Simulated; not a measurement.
Debugging a short molecular-dynamics run of C₂H₅BO, SMILES BC=CO (the Python package of the program (0.2.0)).

Run as a notebook:

```python
import dft as az
import numpy as np
```

```python
geometry_ang = [
    ('B', [-0.2646, 0.9141, -1.3522]),
    ('C', [0.4559, 0.0357, -0.364]),
    ('C', [-0.1506, -0.4262, 0.727]),
    ('O', [0.6749, -1.2328, 1.6035]),
    ('H', [0.2315, 1.3487, -2.3529]),
    ('H', [-1.4371, 1.2791, -1.161]),
    ('H', [1.5145, -0.2163, -0.5804]),
    ('H', [-1.1082, -0.1633, 0.9714]),
    ('H', [0.1723, -1.5853, 2.4916]),
]
system = az.Crystal.molecule()
for symbol, xyz in geometry_ang:
    system = system.atom(symbol, xyz)
```

```python
job = (
    system.calculation()
    .basis(gaussian='6-31G')
    .functional('B3LYP', dispersion='d4')
    .kpoints(2, 2, 2)
    .md('nvt_nose_hoover', timestep=0.5, steps=40, temperature=300, initial_velocities='maxwell_boltzmann', seed=9, thermostat_time=50)
)
frames = []
done = job.session().plan().execute(on_event=lambda e: frames.append(e['data']) if e['event'] == 'md_step' else None)
print('t (fs)   E_pot (eV)      E_kin (eV)   T (K)   d(0-1) (A)')
for f in frames[::3]:
    xyz = np.array(f['positions_ang'])
    print(f'{f["time_fs"]:6.2f} {f["lagrangian_ev"]:14.5f} {f["e_kin_ev"]:10.5f} {f["temperature_k"]:8.1f} {np.linalg.norm(xyz[0] - xyz[1]):9.4f}')
kept = np.array([f['conserved_ev'] for f in frames])
print(f'conserved energy moves by at most {1000 * np.ptp(kept):.3f} meV')
symbols = [site.symbol for site in system.cartesian_sites]
with open('last_frame.xyz', 'w') as handle:
    handle.write(f'{len(symbols)}\nt = {frames[-1]["time_fs"]} fs\n')
    handle.writelines('{:2s} {:10.5f} {:10.5f} {:10.5f}\n'.format(s, *xyz) for s, xyz in zip(symbols, frames[-1]['positions_ang']))
```

    Traceback (most recent call last):
      File "<cell 3>", line 9, in <module>
        done = job.session().plan().execute(on_event=lambda e: frames.append(e['data']) if e['event'] == 'md_step' else None)
               ~~~~~~~~~~~^^
      ...
    dft.RefusalError: invalid value for `basis.gaussian`: such a run doesn't read kpoints; remove what it names

Why does it end like this?

The fault: a molecule in a Gaussian basis takes no k-points. The change:

```diff
--- before
+++ after
@@
     .functional('B3LYP', dispersion='d4')
-    .kpoints(2, 2, 2)
     .md('nvt_nose_hoover', timestep=0.5, steps=40, temperature=300, initial_velocities='maxwell_boltzmann', seed=9, thermostat_time=50)
```

Run as a notebook:

(earlier cells as before)

In [3]:
```python
job = (
    system.calculation()
    .basis(gaussian='6-31G')
    .functional('B3LYP', dispersion='d4')
    .md('nvt_nose_hoover', timestep=0.5, steps=40, temperature=300, initial_velocities='maxwell_boltzmann', seed=9, thermostat_time=50)
)
frames = []
done = job.session().plan().execute(on_event=lambda e: frames.append(e['data']) if e['event'] == 'md_step' else None)
print('t (fs)   E_pot (eV)      E_kin (eV)   T (K)   d(0-1) (A)')
for f in frames[::3]:
    xyz = np.array(f['positions_ang'])
    print(f'{f["time_fs"]:6.2f} {f["lagrangian_ev"]:14.5f} {f["e_kin_ev"]:10.5f} {f["temperature_k"]:8.1f} {np.linalg.norm(xyz[0] - xyz[1]):9.4f}')
kept = np.array([f['conserved_ev'] for f in frames])
print(f'conserved energy moves by at most {1000 * np.ptp(kept):.3f} meV')
symbols = [site.symbol for site in system.cartesian_sites]
with open('last_frame.xyz', 'w') as handle:
    handle.write(f'{len(symbols)}\nt = {frames[-1]["time_fs"]} fs\n')
    handle.writelines('{:2s} {:10.5f} {:10.5f} {:10.5f}\n'.format(s, *xyz) for s, xyz in zip(symbols, frames[-1]['positions_ang']))
```
```text
t (fs)   E_pot (eV)      E_kin (eV)   T (K)   d(0-1) (A)
  0.00    -4876.15145    0.27145    300.0    1.5057
  1.50    -4876.21704    0.33523    370.5    1.5026
  3.00    -4876.43377    0.54766    605.3    1.5015
  4.50    -4876.30563    0.42052    464.8    1.5019
  6.00    -4876.19484    0.31221    345.0    1.5033
  7.50    -4876.38775    0.49767    550.0    1.5052
  9.00    -4876.25744    0.36835    407.1    1.5079
 10.50    -4876.11550    0.22772    251.7    1.5122
 12.00    -4876.28782    0.39480    436.3    1.5185
 13.50    -4876.35242    0.45370    501.4    1.5258
 15.00    -4876.15233    0.25858    285.8    1.5324
 16.50    -4876.30927    0.40657    449.3    1.5364
 18.00    -4876.29455    0.39062    431.7    1.5363
 19.50    -4876.20583    0.29996    331.5    1.5320
conserved energy moves by at most 8.519 meV
```

It writes `last_frame.xyz`:
```text
9
t = 20.0 fs
B    -0.25437    0.98946   -1.33598
C     0.41572   -0.03213   -0.41545
C    -0.10459   -0.47753    0.73528
O     0.65387   -1.15410    1.63995
H     0.27132    1.27043   -2.37318
H    -1.32162    1.36397   -1.06986
H     1.46036   -0.31370   -0.64726
H    -1.13109   -0.39498    0.93813
H     0.24856   -1.90023    2.28284
```

Total energies depend on the basis set; only differences at equal settings carry meaning. The trajectory is only some femtoseconds long, so its temperature is not equilibrated; where the script doesn't relax first, it starts from a rough generated geometry. b3lyp holds the VWN-RPA fit, as in Gaussian; the form of ORCA and Turbomole is b3lyp5. The temperature counts the internal degrees of freedom alone. The whole script took 72 s on 1 thread of Arm Neoverse V1 (shared host), peak memory 0.18 GiB.
